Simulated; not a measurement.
# CdO: the cost of one run

Program: an electronic-structure code. Level of theory: DFT PBE, scalar-relativistic, plane waves, PAW. These are calculated values, not measurements.

### 1 Starting point

Symmetry: P6_3/mmc, No. 194, hexagonal system. Conventional cell: a = 3.338 Å, b = 3.338 Å, c = 11.333 Å, α = 90.00°, β = 90.00°, γ = 120.00°. Cd (site symmetry 3m) has 6 O at 2.38 to 2.41 Å as nearest neighbours. O (site symmetry -3m) has 6 Cd at 2.38 Å as nearest neighbours. O (site symmetry -6m2) has 6 Cd at 2.41 Å as nearest neighbours.

Coordinates:

```
Cd O
1.0
     3.33837    0.00000    0.00000
    -1.66919    2.89111    0.00000
     0.00000    0.00000   11.33319
Cd O
4 4
Direct
  0.66667 0.33333 0.12264
  0.66667 0.33333 0.37737
  0.33333 0.66667 0.62264
  0.33333 0.66667 0.87736
  0.00000 0.00000 0.00000
  0.33333 0.66667 0.25000
  0.00000 0.00000 0.50000
  0.66667 0.33333 0.75000
```

The cell was relaxed beforehand at this level, from a generated guess; it is a trial structure. At a tolerance of 0.05 Å it has space group P6_3/mmc (No. 194); it has 13.67 Å³/atom, an uncorrected energy of -0.96 eV/atom over the elements.

### 2 Bands, states and charges

The input, input.yaml:

```yaml
crystal:
  lattice:
    - [3.3383707884, 0.0, 0.0]
    - [-1.6691853942, 2.89111391, 0.0]
    - [0.0, 0.0, 11.3331937]
  atoms:
    - { symbol: Cd, position: [0.6666666667, 0.3333333333, 0.122635] }
    - { symbol: Cd, position: [0.6666666667, 0.3333333333, 0.377365] }
    - { symbol: Cd, position: [0.3333333333, 0.6666666667, 0.622635] }
    - { symbol: Cd, position: [0.3333333333, 0.6666666667, 0.877365] }
    - { symbol: O, position: [0.0, 0.0, 0.0] }
    - { symbol: O, position: [0.3333333333, 0.6666666667, 0.25] }
    - { symbol: O, position: [0.0, 0.0, 0.5] }
    - { symbol: O, position: [0.6666666667, 0.3333333333, 0.75] }
basis:
  ecutwfc: 420
kpoints:
  mp_grid: { grid: [12, 12, 4] }
  band_path:
    path:
      - [[0.0, 0.0, 0.0], [0.5, 0.0, 0.0], [0.33333333, 0.33333333, 0.0], [0.0, 0.0, 0.0], [0.0, 0.0, 0.5], [0.5, 0.0, 0.5], [0.33333333, 0.33333333, 0.5], [0.0, 0.0, 0.5]]
      - [[0.5, 0.0, 0.5], [0.5, 0.0, 0.0]]
      - [[0.33333333, 0.33333333, 0.5], [0.33333333, 0.33333333, 0.0]]
    npoints: 14
hamiltonian:
  xc: pbe
scf:
  occupations: { method: gaussian, width: 0.1 }
  n_extra_bands: 20
output:
  forces: true
  stress: true
  eigenvalues: true
  populations: true
  dos: { projected: true, de: 0.02, nscf_kmesh: { grid: [15, 15, 5] } }
  bader: true
  write_density: true
  write_potential: true
  elf: true
  volumetric_format: npy
```

The run is started by

```bash
$ dft run input.yaml --threads 4 --pin off --max-ram 8192MiB --backend cpu --events-out ev --progress --plain --runs-dir out
```

Q: Estimate wall time and peak memory on 4 threads of Arm Neoverse V1, shared host.

About 29 s, with a peak of 0.9 GiB.
